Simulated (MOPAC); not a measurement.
# BGeSiNH5F: PM6-D3, part 2 of 2

MOPAC 23.2.5.

## Step 3: The doublet cation: a single-point energy at PM6-D3

run.mop

```
UHF DOUBLET 1SCF DISP CHARGE=1 PM6-D3 THREADS=1 AUX(PRECISION=6)


F      0.209663 1    -0.183707 1     3.100317 1
B      0.347529 1    -0.694793 1     1.928186 1
N      0.479576 1    -1.194786 1     0.720004 1
Si     0.045486 1    -0.243943 1    -0.915670 1
Ge    -0.609694 1     1.518426 1    -0.720839 1
H      0.830044 1    -2.144855 1     0.562043 1
H      1.386110 1    -0.496799 1    -1.532758 1
H     -0.840596 1    -1.336064 1    -1.429615 1
H     -2.086749 1     1.949344 1    -0.630861 1
H      0.218431 1     2.818196 1    -0.737372 1
```

Run with:

```console
$ mopac run.mop
```

run.out:

```text
MOPAC v23.2.5
PM6-D3 CALCULATION RESULTS

 *  PM6-D3     - CORRECT DISPERSION USING D3 METHOD
 *  DOUBLET    - SPIN STATE DEFINED AS A DOUBLET
 *  UHF        - UNRESTRICTED HARTREE-FOCK CALCULATION
 *
 *
 *
 *                 CHARGE ON SYSTEM = +1
 *
 *
 *
 *  1SCF       - DO 1 SCF AND THEN STOP
 *  THREADS=1  - MULTI-THREADING NOT USED
 *  AUX        - OUTPUT AUXILIARY INFORMATION
 *  DISP       - PRINT DISPERSION AND HYDROGEN BOND ENERGIES
UHF DOUBLET 1SCF DISP CHARGE=1 PM6-D3 THREADS=1 AUX(PRECISION=6)

   ATOM   CHEMICAL          X               Y               Z
  NUMBER   SYMBOL      (ANGSTROMS)     (ANGSTROMS)     (ANGSTROMS)

     1       F          0.20966300  *  -0.18370700  *   3.10031700  *
     2       B          0.34752900  *  -0.69479300  *   1.92818600  *
     3       N          0.47957600  *  -1.19478600  *   0.72000400  *
     4      Si          0.04548600  *  -0.24394300  *  -0.91567000  *
     5      Ge         -0.60969400  *   1.51842600  *  -0.72083900  *
     6       H          0.83004400  *  -2.14485500  *   0.56204300  *
     7       H          1.38611000  *  -0.49679900  *  -1.53275800  *
     8       H         -0.84059600  *  -1.33606400  *  -1.42961500  *
     9       H         -2.08674900  *   1.94934400  *  -0.63086100  *
    10       H          0.21843100  *   2.81819600  *  -0.73737200  *

          CARTESIAN COORDINATES

    NO.       ATOM           X           Y           Z

     1         F          0.2097     -0.1837      3.1003
     2         B          0.3475     -0.6948      1.9282
     3         N          0.4796     -1.1948      0.7200
     4        Si          0.0455     -0.2439     -0.9157
     5        Ge         -0.6097      1.5184     -0.7208
     6         H          0.8300     -2.1449      0.5620
     7         H          1.3861     -0.4968     -1.5328
     8         H         -0.8406     -1.3361     -1.4296
     9         H         -2.0867      1.9493     -0.6309
    10         H          0.2184      2.8182     -0.7374

           Empirical Formula: H5 N F B Si Ge  =    10 atoms

      MOLECULAR POINT GROUP   :   Cs

 DOUBLET STATE CALCULATION

          UHF CALCULATION, NO. OF ALPHA ELECTRONS =   14
                           NO. OF BETA  ELECTRONS =   13

 -------------------------------------------------------------------------------
 UHF DOUBLET 1SCF DISP CHARGE=1 PM6-D3 THREADS=1 AUX(PRECISION=6)

     1SCF WAS SPECIFIED, SO BFGS WAS NOT USED
     SCF FIELD WAS ACHIEVED

                              PM6-D3 CALCULATION

          FINAL HEAT OF FORMATION =        327.58443 KCAL/MOL =    1370.61325 KJ/MOL

          TOTAL ENERGY            =     -21011.74118 KCAL/MOL = ELECTRONIC ENERGY + CORE-CORE REPULSION
          ENERGY OF ATOMS         =      21341.69012 KCAL/MOL
                              SUM =        329.94894 KCAL/MOL
          DISPERSION ENERGY       =         -1.86385 KCAL/MOL
          H-BOND ENERGY           =         -0.00066 KCAL/MOL
          MM CORRECTION FOR >N-   =         -0.50000 KCAL/MOL
                              SUM =        327.58443 KCAL/MOL = FINAL HEAT OF FORMATION

          TOTAL ENERGY            =       -911.15533 EV
          ELECTRONIC ENERGY       =      -2480.65821 EV
          CORE-CORE REPULSION     =       1569.50288 EV
          COSMO AREA              =        145.71 SQUARE ANGSTROMS
          COSMO VOLUME            =        141.78 CUBIC ANGSTROMS

          IONIZATION POTENTIAL    =         12.849688 EV
          ALPHA SOMO LUMO (EV)    =        -12.850 -4.944
          BETA  SOMO LUMO (EV)    =        -14.662 -7.037
          NO. OF ALPHA ELECTRONS  =         14
          NO. OF BETA  ELECTRONS  =         13
          MOLECULAR WEIGHT        =        149.5301         POINT GROUP:  Cs

          MOLECULAR DIMENSIONS (Angstroms)

            Atom       Atom       Distance
            H    10    H     6     5.16666
            F     1    H     8     4.78818
            H     9    H     7     3.44299

          SCF CALCULATIONS        =          1

          WALL-CLOCK TIME         =      0.027 SECONDS
          COMPUTATION TIME        =      0.025 SECONDS

   ATOM   CHEMICAL          X               Y               Z
  NUMBER   SYMBOL      (ANGSTROMS)     (ANGSTROMS)     (ANGSTROMS)

     1       F          0.20966300  *  -0.18370700  *   3.10031700  *
     2       B          0.34752900  *  -0.69479300  *   1.92818600  *
     3       N          0.47957600  *  -1.19478600  *   0.72000400  *
     4      Si          0.04548600  *  -0.24394300  *  -0.91567000  *
     5      Ge         -0.60969400  *   1.51842600  *  -0.72083900  *
     6       H          0.83004400  *  -2.14485500  *   0.56204300  *
     7       H          1.38611000  *  -0.49679900  *  -1.53275800  *
     8       H         -0.84059600  *  -1.33606400  *  -1.42961500  *
     9       H         -2.08674900  *   1.94934400  *  -0.63086100  *
    10       H          0.21843100  *   2.81819600  *  -0.73737200  *

                             CARTESIAN COORDINATES

   1    F        0.209663000    -0.183707000     3.100317000
   2    B        0.347529000    -0.694793000     1.928186000
   3    N        0.479576000    -1.194786000     0.720004000
   4   Si        0.045486000    -0.243943000    -0.915670000
   5   Ge       -0.609694000     1.518426000    -0.720839000
   6    H        0.830044000    -2.144855000     0.562043000
   7    H        1.386110000    -0.496799000    -1.532758000
   8    H       -0.840596000    -1.336064000    -1.429615000
   9    H       -2.086749000     1.949344000    -0.630861000
  10    H        0.218431000     2.818196000    -0.737372000

           Empirical Formula: H5 N F B Si Ge  =    10 atoms

      MOLECULAR POINT GROUP   :   Cs

          ALPHA EIGENVALUES
 -47.88811 -35.86253 -25.34798 -23.94799 -22.52774 -22.23512 -22.07416 -21.31843
 -18.23248 -17.45526 -16.22046 -14.81738 -14.80186 -12.84969  -4.94421  -4.68838
  -4.11134  -3.85634  -3.75061  -3.38136  -2.80420  -2.47974  -2.09533  -1.75596
  -1.48836  -0.56962  -0.06000   0.37105   0.56031   1.05006

           BETA EIGENVALUES
 -47.88686 -35.82638 -25.19644 -23.93509 -22.51063 -22.23598 -22.05093 -21.27831
 -18.14082 -17.42176 -16.14740 -14.77805 -14.66186  -7.03686  -4.90295  -4.68506
  -3.95839  -3.79550  -3.74996  -3.39269  -2.76044  -2.45336  -2.05370  -1.74662
  -1.45072  -0.56952  -0.05356   0.39460   0.56805   1.07494

              NET ATOMIC CHARGES AND DIPOLE CONTRIBUTIONS

  ATOM NO.   TYPE          CHARGE      No. of ELECS.   s-Pop       p-Pop       d-Pop
    1          F          -0.127808        7.1278     1.94727     5.18054
    2          B           0.844450        2.1555     0.88899     1.26656
    3          N          -0.604901        5.6049     1.52784     4.07706
    4         Si           0.536574        3.4634     1.15419     1.76128     0.54796
    5         Ge          -0.337835        4.3378     1.20717     3.13067
    6          H           0.334680        0.6653     0.66532
    7          H           0.007361        0.9926     0.99264
    8          H           0.007363        0.9926     0.99264
    9          H           0.170061        0.8299     0.82994
   10          H           0.170054        0.8299     0.82995
 DIPOLE           X         Y         Z       TOTAL
 POINT-CHG.     1.754    -4.400     2.060     5.165
 HYBRID        -0.120     0.459     1.152     1.246
 SUM            1.634    -3.941     3.212     5.340

          ATOMIC ORBITAL ELECTRON POPULATIONS

     Atom    s        px        py        pz      x^2-y^2     xz        z^2       yz        xy
    1  F   1.94727   1.92283   1.82623   1.43148
    2  B   0.88899   0.39431   0.32618   0.54607
    3  N   1.52784   1.56914   1.29163   1.21629
    4 Si   1.15419   0.72149   0.65754   0.38226   0.11300   0.12787   0.05825   0.11687   0.13197
    5 Ge   1.20717   1.12741   1.11500   0.88826
    6  H   0.66532
    7  H   0.99264
    8  H   0.99264
    9  H   0.82994
   10  H   0.82995

                    (SZ)    =    0.500000
                    (S**2)  =    0.752676

          ATOMIC ORBITAL SPIN POPULATIONS

    Atom   Total    s     px     py     pz   x^2-y^2  xz     z^2    yz     xy
         Atomic
    1  F  0.0005  0.000 -0.000 -0.000  0.001
    2  B -0.0036 -0.001 -0.002 -0.001 -0.001
    3  N  0.0185  0.007  0.002  0.004  0.005
    4 Si  0.0916 -0.001  0.001  0.001  0.033  0.001  0.007 -0.001  0.049  0.002
    5 Ge  0.9504  0.010  0.036  0.030  0.874
    6  H  0.0019  0.002
    7  H  0.0017  0.002
    8  H  0.0017  0.002
    9  H -0.0313 -0.031
   10  H -0.0313 -0.031

 *                    *
 * JOB ENDED NORMALLY *
 *                    *

 TOTAL JOB TIME:             0.04 SECONDS

 == MOPAC DONE ==
```

Wall time 0.06 s (1 thread of Arm Neoverse N1, shared host).

## Step 4: Results

The summary covers parts 1 to 2.

Level: PM6-D3.

```
                                          quantity           value
                  run 2, PM6-D3: heat of formation  160.9 kcal/mol
         run 2, PM6-D3: lowest harmonic wavenumber         56 cm⁻¹
        run 2, PM6-D3: highest harmonic wavenumber       2719 cm⁻¹
                  run 2, PM6-D3: zero-point energy    134.9 kJ/mol
                      doublet cation: total energy    -33.48434 Eh
        doublet cation: HOMO energy (over α and β)       -12.85 eV
        doublet cation: LUMO energy (over α and β)        -7.04 eV
                 doublet cation: dispersion energy    -7.80 kJ/mol
                 doublet cation: heat of formation  327.6 kcal/mol
                              doublet cation: ⟨S²⟩           0.753
vertical ionisation energy (to the doublet cation)        7.229 eV
```

In words: Removing an electron at fixed nuclei costs 7.23 eV (167 kcal/mol). All 24 modes (run 2, PM6-D3) are real, so the shape is a minimum at this level.
